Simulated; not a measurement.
# Cu4Mo: a trial structure relaxed, part 2 of 3

Where does this trial cell of Cu4Mo go when cell and atoms are let free?

DFT PBE, scalar-relativistic, plane waves, PAW. The steps go on from the part before.

### Step 3. Coarse relaxation

The input, input.yaml:

```yaml
crystal:
  lattice:
    - [3.94949921, 0.0, 0.0]
    - [0.0, 3.94949921, 0.0]
    - [0.0, 0.0, 3.94949921]
  atoms:
    - { symbol: Cu, position: [0.0, 0.5, 0.5] }
    - { symbol: Cu, position: [0.5, 0.5, 0.0] }
    - { symbol: Cu, position: [0.5, 0.0, 0.5] }
    - { symbol: Cu, position: [0.0, 0.0, 0.0] }
    - { symbol: Mo, position: [0.5, 0.5, 0.5] }
basis:
  ecutwfc: 420
kpoints:
  mp_grid: { grid: [4, 4, 4] }
hamiltonian:
  xc: pbe
scf:
  occupations: { method: gaussian, width: 0.1 }
  lower_state_search: "off"
output:
  forces: true
  stress: true
  eigenvalues: true
relax:
  adjacent_minimum: "off"
  f_tol: 0.04
  max_steps: 70
  cell: { stress_tol: 0.4 }
```

On the command line:

```console
dft run input.yaml --threads 1 --pin off --max-ram 2560MiB --backend cpu --events-out ev --progress --plain --runs-dir out
```

Output:

```text
Warning: RAYON_NUM_THREADS=1 ignored (pool sized by the plan → 1); use --threads N
Engine: dft, x86_64-unknown-linux-gnu
Pseudopotentials: kind: paw
Pseudopotential: Cu, paw, valence charge 19, recommended cutoff 420 eV (normal), Cu.paw
Pseudopotential: Mo, paw, valence charge 14, recommended cutoff 420 eV (normal), Mo.paw
Functional definition: PBE
  parameter kappa = 0.804
  parameter beta = 0.06672455060314922
  exchange = pbe_x(kappa = kappa, mu = beta*pi^2/3)
  correlation = pbe_c(beta = beta)
Crystal: 5 atoms, lattice volume = 61.606 Å³
Basis set: ecut = 420 eV, 1213 PW (Γ), exchange–correlation on 54×54×54 points (8 copies of the dense FFT grid, shifted against one another)
Bands: 54, of which v1, the nominal top of the filled ones, is band 45 counted from 1 (44 counted from 0)
Symmetry: 48 space group operations
Space group: Pm-3m (ITA 221), of the structure as read, at distance tolerance 3.9e-5 Å
k-points: 10 of 64
Non-local potential: Cu, projectors of the file, l = 0: 3, l = 1: 2, l = 2: 3, l = 3: 1
Non-local potential: Mo, projectors of the file, l = 0: 3, l = 1: 2, l = 2: 2, l = 3: 1
PAW form: soft (Blöchl's): semilocal exchange-correlation on the pseudo side does not see the compensation charge
PAW one-centre angular grid: Cu, 590 points (default); XC on 64 Gauss nodes
PAW one-centre angular grid: Mo, 590 points (default); XC on 64 Gauss nodes
Initial density: superposition of atomic densities (neutral atoms: chi_scale 0, normalization atom), corrected by the library's trained network
Initial wavefunctions: pseudopotential atomic-orbital guess
Functional: x = pbe(κ = 0.804, μ = 0.2195149727645171), c = pbe(β = 0.06672455060314922)
SCF iter   1: F=—  HF=-31440.927418 eV  |F-HF|=—  |Δ(HF+E_count)|=         —  Δρ=1.28e-2  dr2=4.82e-2  ethr=1.77e-3  ⟨swp⟩=5.9  Hψ=1965  notcnv=0  defer=3
preconditioner: auto → Resta (q_TF=auto, 2.906 Å⁻¹)  ε∞=15.1  [insulator: Δε(μ)=0.149 eV  Ē_g=8.922 eV  σ=0.100 eV  W_gap=0.68  n_scr=26 (ndim 8)  ℏωp=33.5 eV  f_vac=0.000  D(μ)=1.69/eV (n_scr^D=6)  ε∞_Penn≈15.1]
SCF iter   2: F=—  HF=-31440.924981 eV  |F-HF|=—  |Δ(HF+E_count)|=   2.44e-3  Δρ=7.52e-3  dr2=1.49e-2  ethr=5.36e-5  ⟨swp⟩=2.1  Hψ=716  notcnv=0  defer=3
SCF iter   3: F=—  HF=-31440.925010 eV  |F-HF|=—  |Δ(HF+E_count)|=   2.86e-5  Δρ=2.79e-3  dr2=4.87e-3  ethr=1.66e-5  ⟨swp⟩=2.2  Hψ=781  notcnv=0  defer=3
SCF iter   4: F=—  HF=-31440.923956 eV  |F-HF|=—  |Δ(HF+E_count)|=   1.05e-3  Δρ=7.51e-4  dr2=4.17e-4  ethr=5.41e-6  ⟨swp⟩=2.0  Hψ=752  notcnv=0  defer=3
SCF iter   5: F=—  HF=-31440.923921 eV  |F-HF|=—  |Δ(HF+E_count)|=   3.50e-5  Δρ=2.05e-4  dr2=2.13e-5  ethr=4.63e-7  ⟨swp⟩=1.8  Hψ=617  notcnv=0  defer=3
SCF iter   6: F=—  HF=-31440.923886 eV  |F-HF|=—  |Δ(HF+E_count)|=   3.55e-5  Δρ=1.38e-4  dr2=7.93e-6  ethr=2.37e-8  ⟨swp⟩=2.0  Hψ=928  notcnv=0  defer=3
SCF iter   7: F=—  HF=-31440.923884 eV  |F-HF|=—  |Δ(HF+E_count)|=   1.69e-6  Δρ=2.84e-5  dr2=4.47e-7  ethr=8.81e-9  ⟨swp⟩=2.0  Hψ=824  notcnv=0  defer=3
SCF iter   8: F=-31440.923884 eV  HF=-31440.923884 eV  |F-HF|=4.31e-8  |Δ(HF+E_count)|=   1.66e-8  Δρ=9.46e-6  dr2=5.08e-8  ethr=1.11e-10  ⟨swp⟩=8.2  Hψ=2161  notcnv=0
SCF 1 converged in 8 iterations: F = -31440.923884 eV  dr2 = 5.08e-8
relax step   1: F+E_penalty+E_count = -31440.92388403 eV  Δ(F+E_penalty+E_count) = +0.000e0 eV  max|allowed force component| = 4.594e-29 eV/Å  Δτ_max = 0.0000 Å  P = +98.879 GPa  Ω = 61.606 Å³  (8 SCF iters, dr2 threshold 1.00e-7 eV, accepted)
Crystal: 5 atoms, lattice volume = 71.152 Å³
Basis set: ecut = 420 eV, 1357 PW (Γ), exchange–correlation on 54×54×54 points (8 copies of the dense FFT grid, shifted against one another)
Initial density: handed on by an earlier stage of this run
Initial wavefunctions: those handed on with the density
iter 1 solved again at ethr=1.71e-3 eV; its pass at ethr=3.10e-3 eV (dr2=1.54e0 eV) is discarded
SCF iter   1: F=—  HF=-31445.447581 eV  |F-HF|=—  |Δ(HF+E_count)|=         —  Δρ=4.67e-2  dr2=1.55e0  ethr=1.71e-3  ⟨swp⟩=1.7  Hψ=2766  notcnv=0
preconditioner: auto → Resta (q_TF=auto, 2.837 Å⁻¹)  ε∞=15.3  [insulator: Δε(μ)=0.291 eV  Ē_g=8.224 eV  σ=0.100 eV  W_gap=0.52  n_scr=26 (ndim 8)  ℏωp=31.1 eV  f_vac=0.000  D(μ)=1.08/eV (n_scr^D=6)  ε∞_Penn≈15.3]
SCF iter   2: F=—  HF=-31445.236325 eV  |F-HF|=—  |Δ(HF+E_count)|=   2.11e-1  Δρ=1.37e-2  dr2=2.23e-1  ethr=1.71e-3  ⟨swp⟩=2.9  Hψ=860  notcnv=0
SCF iter   3: F=—  HF=-31445.188519 eV  |F-HF|=—  |Δ(HF+E_count)|=   4.78e-2  Δρ=7.55e-3  dr2=5.21e-2  ethr=2.48e-4  ⟨swp⟩=2.2  Hψ=922  notcnv=0  defer=11
SCF iter   4: F=—  HF=-31445.183096 eV  |F-HF|=—  |Δ(HF+E_count)|=   5.42e-3  Δρ=2.14e-3  dr2=1.29e-3  ethr=5.79e-5  ⟨swp⟩=2.1  Hψ=744  notcnv=0  defer=11
SCF iter   5: F=—  HF=-31445.184505 eV  |F-HF|=—  |Δ(HF+E_count)|=   1.41e-3  Δρ=5.63e-4  dr2=2.06e-4  ethr=1.43e-6  ⟨swp⟩=2.0  Hψ=956  notcnv=0  defer=11
SCF iter   6: F=—  HF=-31445.184528 eV  |F-HF|=—  |Δ(HF+E_count)|=   2.28e-5  Δρ=3.39e-4  dr2=5.72e-5  ethr=2.29e-7  ⟨swp⟩=2.0  Hψ=856  notcnv=0  defer=11
SCF iter   7: F=—  HF=-31445.184516 eV  |F-HF|=—  |Δ(HF+E_count)|=   1.16e-5  Δρ=5.03e-5  dr2=1.45e-6  ethr=6.36e-8  ⟨swp⟩=2.1  Hψ=730  notcnv=0  defer=11
SCF iter   8: F=—  HF=-31445.184517 eV  |F-HF|=—  |Δ(HF+E_count)|=   1.17e-6  Δρ=2.60e-5  dr2=6.00e-7  ethr=5.56e-10  ⟨swp⟩=9.1  Hψ=2414  notcnv=0
SCF iter   9: F=-31445.184517 eV  HF=-31445.184517 eV  |F-HF|=7.34e-9  |Δ(HF+E_count)|=   4.23e-8  Δρ=5.19e-6  dr2=2.53e-8  ethr=5.56e-10  ⟨swp⟩=4.0  Hψ=1712  notcnv=0
SCF 2 converged in 9 iterations: F = -31445.184517 eV  dr2 = 2.53e-8
relax step   2: F+E_penalty+E_count = -31445.18451714 eV  Δ(F+E_penalty+E_count) = -4.261e0 eV  max|allowed force component| = 2.050e-29 eV/Å  Δτ_max = 0.0000 Å  P = +49.485 GPa  Ω = 71.152 Å³  energy of the carried Pulay correction = -6.556e-3 eV  (9 SCF iters, dr2 threshold 5.00e-7 eV, accepted)
Crystal: 5 atoms, lattice volume = 81.265 Å³
Basis set: ecut = 420 eV, 1575 PW (Γ), exchange–correlation on 54×54×54 points (8 copies of the dense FFT grid, shifted against one another)
iter 1 solved again at ethr=1.58e-3 eV; its pass at ethr=3.10e-3 eV (dr2=1.42e0 eV) is discarded
SCF iter   1: F=—  HF=-31447.527556 eV  |F-HF|=—  |Δ(HF+E_count)|=         —  Δρ=4.33e-2  dr2=1.42e0  ethr=1.58e-3  ⟨swp⟩=1.3  Hψ=2787  notcnv=0
preconditioner: auto → Resta (q_TF=auto, 2.775 Å⁻¹)  ε∞=16.5  [insulator: Δε(μ)=0.309 eV  Ē_g=7.393 eV  σ=0.100 eV  W_gap=0.89  n_scr=26 (ndim 8)  ℏωp=29.1 eV  f_vac=0.004  D(μ)=0.92/eV (n_scr^D=0)  ε∞_Penn≈16.5]
SCF iter   2: F=—  HF=-31447.342003 eV  |F-HF|=—  |Δ(HF+E_count)|=   1.86e-1  Δρ=1.16e-2  dr2=1.80e-1  ethr=1.58e-3  ⟨swp⟩=2.9  Hψ=892  notcnv=0
SCF iter   3: F=—  HF=-31447.299593 eV  |F-HF|=—  |Δ(HF+E_count)|=   4.24e-2  Δρ=6.74e-3  dr2=4.43e-2  ethr=2.00e-4  ⟨swp⟩=3.0  Hψ=931  notcnv=0  defer=2
SCF iter   4: F=—  HF=-31447.294193 eV  |F-HF|=—  |Δ(HF+E_count)|=   5.40e-3  Δρ=1.57e-3  dr2=8.40e-4  ethr=4.92e-5  ⟨swp⟩=2.2  Hψ=681  notcnv=0  defer=2
SCF iter   5: F=—  HF=-31447.295596 eV  |F-HF|=—  |Δ(HF+E_count)|=   1.40e-3  Δρ=3.93e-4  dr2=8.14e-5  ethr=9.34e-7  ⟨swp⟩=2.0  Hψ=967  notcnv=0  defer=2
SCF iter   6: F=—  HF=-31447.295717 eV  |F-HF|=—  |Δ(HF+E_count)|=   1.21e-4  Δρ=1.52e-4  dr2=1.42e-5  ethr=9.04e-8  ⟨swp⟩=2.0  Hψ=876  notcnv=0  defer=2
SCF iter   7: F=—  HF=-31447.295716 eV  |F-HF|=—  |Δ(HF+E_count)|=   1.32e-6  Δρ=7.50e-5  dr2=2.97e-6  ethr=1.58e-8  ⟨swp⟩=2.0  Hψ=915  notcnv=0  defer=2
SCF iter   8: F=-31447.295716 eV  HF=-31447.295716 eV  |F-HF|=1.33e-8  |Δ(HF+E_count)|=   1.59e-7  Δρ=1.90e-5  dr2=2.52e-7  ethr=5.56e-10  ⟨swp⟩=7.5  Hψ=2520  notcnv=0
SCF 3 converged in 8 iterations: F = -31447.295716 eV  dr2 = 2.52e-7
relax step   3: F+E_penalty+E_count = -31447.29571582 eV  Δ(F+E_penalty+E_count) = -2.111e0 eV  max|allowed force component| = 1.152e-29 eV/Å  Δτ_max = 0.0000 Å  P = +20.079 GPa  Ω = 81.265 Å³  energy of the carried Pulay correction = -1.256e-2 eV  (8 SCF iters, dr2 threshold 5.00e-7 eV, accepted)
[... 13 lines left out ...]
relax step   4: F+E_penalty+E_count = -31447.88420561 eV  Δ(F+E_penalty+E_count) = -5.885e-1 eV  max|allowed force component| = 2.083e-29 eV/Å  Δτ_max = 0.0000 Å  P = -2.741 GPa  Ω = 92.894 Å³  energy of the carried Pulay correction = -1.850e-2 eV  (8 SCF iters, dr2 threshold 5.00e-7 eV, accepted)
[... 12 lines left out ...]
relax step   5: F+E_penalty+E_count = -31447.89807646 eV  Δ(F+E_penalty+E_count) = -1.387e-2 eV  max|allowed force component| = 1.212e-29 eV/Å  Δτ_max = 0.0000 Å  P = +0.068 GPa  Ω = 91.325 Å³  energy of the carried Pulay correction = -1.775e-2 eV  (7 SCF iters, dr2 threshold 5.00e-7 eV, accepted)
[... 14 lines left out ...]
relax step   6: F+E_penalty+E_count = -31448.23886773 eV  Δ(F+E_penalty+E_count) = -3.408e-1 eV  max|allowed force component| = 3.382e-29 eV/Å  Δτ_max = 0.0000 Å  P = +7.179 GPa  Ω = 91.325 Å³  stress off target by 7.18e0 GPa  SCF on the basis re-selected at this cell (its energy is not comparable with the rows above)  (9 SCF iters)
[... 14 lines left out ...]
relax step   7: F+E_penalty+E_count = -31448.36651343 eV  Δ(F+E_penalty+E_count) = -1.276e-1 eV  max|allowed force component| = 3.455e-29 eV/Å  Δτ_max = 0.0000 Å  P = +3.354 GPa  Ω = 95.325 Å³  energy of the carried Pulay correction = -1.940e-3 eV  (8 SCF iters, dr2 threshold 5.00e-7 eV, accepted)
[... 13 lines left out ...]
relax step   8: F+E_penalty+E_count = -31448.40780488 eV  Δ(F+E_penalty+E_count) = -4.129e-2 eV  max|allowed force component| = 1.956e-28 eV/Å  Δτ_max = 0.0000 Å  P = +0.464 GPa  Ω = 99.130 Å³  energy of the carried Pulay correction = -4.719e-3 eV  (8 SCF iters, dr2 threshold 5.00e-7 eV, accepted)
[... 11 lines left out ...]
relax step   9: F+E_penalty+E_count = -31448.40805952 eV  Δ(F+E_penalty+E_count) = -2.546e-4 eV  max|allowed force component| = 1.967e-29 eV/Å  Δτ_max = 0.0000 Å  P = -0.073 GPa  Ω = 99.929 Å³  energy of the carried Pulay correction = -5.439e-3 eV  (7 SCF iters, dr2 threshold 5.00e-7 eV, accepted)
iter 1 solved again at ethr=1.74e-7 eV; its pass at ethr=3.10e-3 eV (dr2=1.57e-4 eV) is discarded
SCF iter   1: F=—  HF=-31448.390427 eV  |F-HF|=—  |Δ(HF+E_count)|=         —  Δρ=1.41e-3  dr2=8.03e-5  ethr=1.74e-7  ⟨swp⟩=3.0  Hψ=3248  notcnv=0
preconditioner: auto → LDOS  [insulator: Δε(μ)=0.231 eV  Ē_g=5.979 eV  σ=0.100 eV  W_gap=0.89  n_scr=26 (ndim 8)  ℏωp=26.3 eV  f_vac=0.025  D(μ)=2.00/eV (n_scr^D=6)  ε∞_Penn≈20.3  β→1.0]
SCF iter   2: F=—  HF=-31448.410775 eV  |F-HF|=—  |Δ(HF+E_count)|=   2.03e-2  Δρ=5.16e-4  dr2=2.21e-4  ethr=8.93e-8  ⟨swp⟩=2.0  Hψ=796  notcnv=0
SCF iter   3: F=—  HF=-31448.410746 eV  |F-HF|=—  |Δ(HF+E_count)|=   2.89e-5  Δρ=3.55e-4  dr2=6.87e-5  ethr=8.93e-8  ⟨swp⟩=2.0  Hψ=949  notcnv=0
SCF iter   4: F=—  HF=-31448.410742 eV  |F-HF|=—  |Δ(HF+E_count)|=   4.63e-6  Δρ=4.83e-5  dr2=2.29e-6  ethr=7.63e-8  ⟨swp⟩=2.0  Hψ=763  notcnv=0
SCF iter   5: F=—  HF=-31448.410728 eV  |F-HF|=—  |Δ(HF+E_count)|=   1.38e-5  Δρ=4.64e-5  dr2=1.53e-6  ethr=2.55e-9  ⟨swp⟩=2.0  Hψ=750  notcnv=0
SCF iter   6: F=—  HF=-31448.410728 eV  |F-HF|=—  |Δ(HF+E_count)|=   1.64e-7  Δρ=1.66e-5  dr2=1.98e-7  ethr=1.70e-9  ⟨swp⟩=2.8  Hψ=929  notcnv=0
SCF iter   7: F=—  HF=-31448.410728 eV  |F-HF|=—  |Δ(HF+E_count)|=   2.54e-9  Δρ=3.49e-6  dr2=9.89e-9  ethr=2.20e-10  ⟨swp⟩=2.0  Hψ=614  notcnv=0
SCF iter   8: F=-31448.410728 eV  HF=-31448.410728 eV  |F-HF|=3.38e-10  |Δ(HF+E_count)|=   8.37e-9  Δρ=1.15e-6  dr2=9.51e-10  ethr=3.56e-12  ⟨swp⟩=4.1  Hψ=1766  notcnv=0
SCF 10 converged in 8 iterations: F = -31448.410728 eV  dr2 = 9.51e-10
relax step  10: F+E_penalty+E_count = -31448.41072779 eV  Δ(F+E_penalty+E_count) = -2.668e-3 eV  max|allowed force component| = 3.255e-29 eV/Å  Δτ_max = 0.0000 Å  P = -0.160 GPa  Ω = 99.929 Å³  stress off target by 1.60e-1 GPa  SCF on the basis re-selected at this cell (its energy is not comparable with the rows above)  (8 SCF iters)
basis re-selected at this cell: Δ(F+E_penalty+E_count) = -2.668e-3 eV, ΔP = -0.087 GPa vs the last step (what re-selecting the basis moved, of the pressure what is left beyond the Pulay correction that the steps carried, after the strain that the cell walked since its last selection, with what the two solves' SCF thresholds leave and, on support functions, any second-order correction that the steps lacked; it is no measure of the basis error at this ecutwfc). This SCF's stress stands 1.60e-1 GPa from its target on what of the cell is left free (relax.cell.stress_tol is 4.00e-1 GPa) and its largest allowed force component is 3.26e-29 eV/Å (relax.f_tol is 4.00e-2 eV/Å): within both
SCF converged after 8 iterations
Free energy (F): -31448.410728 eV
Harris-Foulkes:  -31448.410728 eV  (|F-HF|=3.38e-10)
Internal energy: -31448.400761 eV  (E = F + TS)
E sigma→0 (E₀):  -31448.405745 eV
Entropy (-TS):   -0.009966 eV (-1.993 meV/atom)
Fermi energy:    9.531061 eV
--- Per-component energies (eV) ---
  E_band       = -2170.337164
  E_kinetic    = 1635.017232
  E_local      = -21870.084761  (includes V_loc(G=0)·N_el)
  E_nonlocal   = 1719.350792
  E_hartree    = 9498.882633
  E_xc         = -531.316628
  E_vxc        = -676.980582  (∫ρ·V_xc dr)
  E_paw        = -9866.043042  (= ΣΔE_a)
  E_vpaw       = -1975.403755  (= ΣTr[D̂ρ^β])
  E_aug_tail   = 0.001344  (compensation charges beyond the density's cutoff)
  E_ewald      = -12034.208332
  E_smearing   = -0.009966  (= −TS)
  E_closure    = 0.000000  (closes the sum)
  Σ components = -31448.410728   (vs F -31448.410728, Δ=0.00e0)
--- Forces (eV/Å), atoms counted from 1 ---
  atom   1  Cu     0.00000000    -0.00000000     0.00000000
  atom   2  Cu     0.00000000     0.00000000    -0.00000000
  atom   3  Cu    -0.00000000    -0.00000000    -0.00000000
  atom   4  Cu     0.00000000     0.00000000    -0.00000000
  atom   5  Mo    -0.00000000     0.00000000     0.00000000
  max |Σ_I F_I| component: 3.42e-29 eV/Å
--- Stress (GPa, compression-positive) ---
       -0.159900      -0.000000       0.000000
       -0.000000      -0.159900      -0.000000
        0.000000      -0.000000      -0.159900
  P = ⅓ Tr σ = -0.1599 GPa (-1.599 kbar)
--- Band table (eV; the first three rows and the last of 10) ---
  k-point 0: bands = ["-103.1671", "-103.1668", "-103.1668", "-101.8264", "-60.8947", "-60.8947", "-60.8947", "-60.3572", "-60.3572", "-60.3572", "-60.3569", "-60.3569", "-60.3569", "-59.2391", "-59.2391", "-59.2391", "-51.0925", "-25.2689", "-25.2689", "-25.2689", "3.3755", "4.7790", "4.7790", "5.3167", "5.3167", "5.3167", "5.8983", "6.6511", "6.6511", "6.9630", "6.9630", "6.9630", "7.0574", "7.0574", "7.0574", "7.4063", "7.9585", "7.9585", "8.1219", "8.1219", "8.1219", "9.1370", "9.1370", "10.6925", "10.6925", "10.6925", "10.8637", "10.8637", "10.8637", "12.1193", "15.7837", "15.7837", "16.8840", "16.8840"]
  k-point 1: bands = ["-103.1671", "-103.1668", "-103.1668", "-101.8265", "-60.8953", "-60.8947", "-60.8947", "-60.3572", "-60.3571", "-60.3571", "-60.3569", "-60.3569", "-60.3569", "-59.2391", "-59.2391", "-59.2391", "-51.0906", "-25.2826", "-25.2692", "-25.2692", "3.7978", "4.7988", "5.1760", "5.3421", "5.5071", "5.5071", "6.0144", "6.6330", "6.7747", "6.7872", "6.7872", "6.9631", "7.0355", "7.0774", "7.0774", "7.3492", "7.7645", "7.9768", "8.0159", "8.0159", "8.1200", "8.3147", "9.0627", "9.6618", "10.0926", "10.0926", "10.8504", "11.7935", "11.7935", "12.8738", "15.1048", "15.9587", "15.9587", "15.9951"]
  k-point 2: bands = ["-103.1670", "-103.1669", "-103.1668", "-101.8264", "-60.8959", "-60.8947", "-60.8947", "-60.3572", "-60.3570", "-60.3570", "-60.3570", "-60.3570", "-60.3569", "-59.2391", "-59.2391", "-59.2391", "-51.0888", "-25.2962", "-25.2695", "-25.2695", "4.3723", "4.8182", "5.3684", "5.7540", "5.7949", "5.7949", "6.2090", "6.5031", "6.5055", "6.5055", "6.9423", "6.9567", "6.9632", "7.0126", "7.1005", "7.1005", "7.2401", "7.9304", "7.9304", "7.9999", "8.0709", "8.1182", "8.9761", "9.0034", "9.7967", "9.7967", "10.8371", "12.5481", "12.7536", "12.7536", "14.5959", "14.6364", "14.6364", "15.6286"]
  k-point 9: bands = ["-103.1669", "-103.1669", "-103.1669", "-101.8264", "-60.9018", "-60.8930", "-60.8930", "-60.3581", "-60.3581", "-60.3581", "-60.3559", "-60.3559", "-60.3559", "-59.2391", "-59.2391", "-59.2391", "-51.0813", "-25.2973", "-25.2973", "-25.2973", "6.0165", "6.0165", "6.0165", "6.4123", "6.5185", "6.5185", "6.5185", "6.5959", "6.5959", "6.5959", "7.1932", "7.1932", "7.2564", "7.2564", "7.2564", "7.5363", "7.5363", "7.5363", "7.8234", "7.8234", "7.8234", "8.1076", "8.1076", "8.5324", "8.5324", "8.5586", "9.7740", "9.7740", "9.7740", "10.3594", "12.4284", "12.4284", "12.4284", "21.7050"]
--- Relaxed structure (8 steps of the walk, 8 accepted, 2 SCFs on fresh bases) ---
  F+E_penalty+E_count = -31448.41072779 eV   max|allowed force component| = 3.255e-29 eV/Å   (the final SCF, on the basis selected at the relaxed cell)
  cell:  # Å, volume = 99.9290 Å³
    - [4.640490226860822, 4.658343052986627e-33, 1.2518544638517031e-33]
    - [2.8608084382252065e-33, 4.640490226860822, 1.79753461476142e-33]
    - [4.814824860968087e-34, 1.79753461476142e-33, 4.640490226860822]
  atoms:
    - { symbol: Cu, position: [6.501853667954948e-36, 0.5, 0.5] }
    - { symbol: Cu, position: [0.5, 0.5, -5.079573178061315e-37] }
    - { symbol: Cu, position: [0.5, -2.1842164666069145e-36, 0.5] }
    - { symbol: Cu, position: [7.00981098631675e-36, -1.6762591486951878e-36, -5.079573178177073e-37] }
    - { symbol: Mo, position: [0.5, 0.5, 0.5] }
```

Wall time 63 s (1 thread of Intel Xeon at 2.50GHz (Skylake/Cascade Lake), shared host); peak memory 0.42 GiB.

The steps of the relaxation:

| step | E - E(step 1) (eV/cell) | largest force component (eV/Å) | pressure (GPa) | volume (Å³) |
| --- | --- | --- | --- | --- |
| 1 | 0.0000 | 0.0000 | 98.88 | 61.61 |
| 2 | -4.2606 | 0.0000 | 49.49 | 71.15 |
| 3 | -6.3718 | 0.0000 | 20.08 | 81.26 |
| 4 | -6.9603 | 0.0000 | -2.74 | 92.89 |
| 5 | -6.9742 | 0.0000 | 0.07 | 91.32 |
| 6 | -7.3150 | 0.0000 | 7.18 | 91.32 |
| 7 | -7.4426 | 0.0000 | 3.35 | 95.32 |
| 8 | -7.4839 | 0.0000 | 0.46 | 99.13 |
| 9 | -7.4842 | 0.0000 | -0.07 | 99.93 |
| 10 | -7.4868 | 0.0000 | -0.16 | 99.93 |

Step 1 is the start. Steps 6, 10 each repeat the geometry before them on a plane-wave basis chosen anew, so the energy can jump there without any move.

|  | before | after | change |
| --- | --- | --- | --- |
| a (Å) | 3.949 | 4.640 | +17.5 % |
| b (Å) | 3.949 | 4.640 | +17.5 % |
| c (Å) | 3.949 | 4.640 | +17.5 % |
| volume (Å³/atom) | 12.32 | 19.99 | +62.2 % |
| shortest distance (Å) | 1.975 | 2.320 | +17.5 % |
| space group (0.01 Å) | Pm-3m | Pm-3m | same |

Forces and stress were held to the start's 48 operations: a distortion of lower symmetry was not tested.

### Step 4. Spin check on a coarse mesh

The input, input.yaml:

```yaml
crystal:
  lattice:
    - [4.6404902269, 0.0, 0.0]
    - [0.0, 4.6404902269, 0.0]
    - [0.0, 0.0, 4.6404902269]
  atoms:
    - { symbol: Cu, position: [0.0, 0.5, 0.5] }
    - { symbol: Cu, position: [0.5, 0.5, 0.0] }
    - { symbol: Cu, position: [0.5, 0.0, 0.5] }
    - { symbol: Cu, position: [0.0, 0.0, 0.0] }
    - { symbol: Mo, position: [0.5, 0.5, 0.5], spin: 1.0 }
basis:
  ecutwfc: 420
kpoints:
  mp_grid: { grid: [4, 4, 4] }
hamiltonian:
  xc: pbe
scf:
  occupations: { method: gaussian, width: 0.1 }
  lower_state_search: "off"
output:
  forces: true
  stress: true
  eigenvalues: true
  populations: true
magnetization:
  spin_polarized: true
```

On the command line:

```console
dft run input.yaml --threads 1 --pin off --max-ram 2560MiB --backend cpu --events-out ev --progress --plain --runs-dir out
```

Output, cut to the lines that bear on the results:

```text
[...]
SCF converged after 17 iterations
Magnetization: -0.0000 μB (45.0000 up, 45.0000 down)
Absolute magnetization: 0.0000 μB (∫|ρ↑−ρ↓|, with the PAW one-centre terms)
Spin contamination: 0.0000 ħ² per cell (⟨S²⟩ above its minimum at these occupations)
[...]
        0.000000      -0.159892       0.000000
        0.000000       0.000000      -0.159892
  P = ⅓ Tr σ = -0.1599 GPa (-1.599 kbar)
--- Band table (eV; the first three rows and the last of 20) ---
[...]
--- Löwdin populations: 5 sites ---
  site symbol       q [e]    m [muB]
     0     Cu     18.6823     0.0000
     1     Cu     18.6823     0.0000
     2     Cu     18.6823     0.0000
     3     Cu     18.6529     0.0000
     4     Mo     14.8644    -0.0000
  spilling = 0.004841 (of n_electrons = 90.000000)
```

It took 16 s on 1 thread of Intel Xeon at 2.50GHz (Skylake/Cascade Lake), shared host; peak memory 0.45 GiB.

Per atom:

```csv
atom,Löwdin electrons
Cu1,18.68
Cu2,18.68
Cu3,18.68
Cu4,18.65
Mo5,14.86
```

The Löwdin counts miss 0.44 of the 90 electrons, which the atomic orbitals do not span, so they are no charges.

The same cell is solved with trial moments on Mo. The largest site moment that stays is 0.00 μB and the cell's total 0.00 μB. The workflow keeps spin only above 0.25 μB on a site, so the next run goes without spin.

(Part 2 of 3 ends here.)
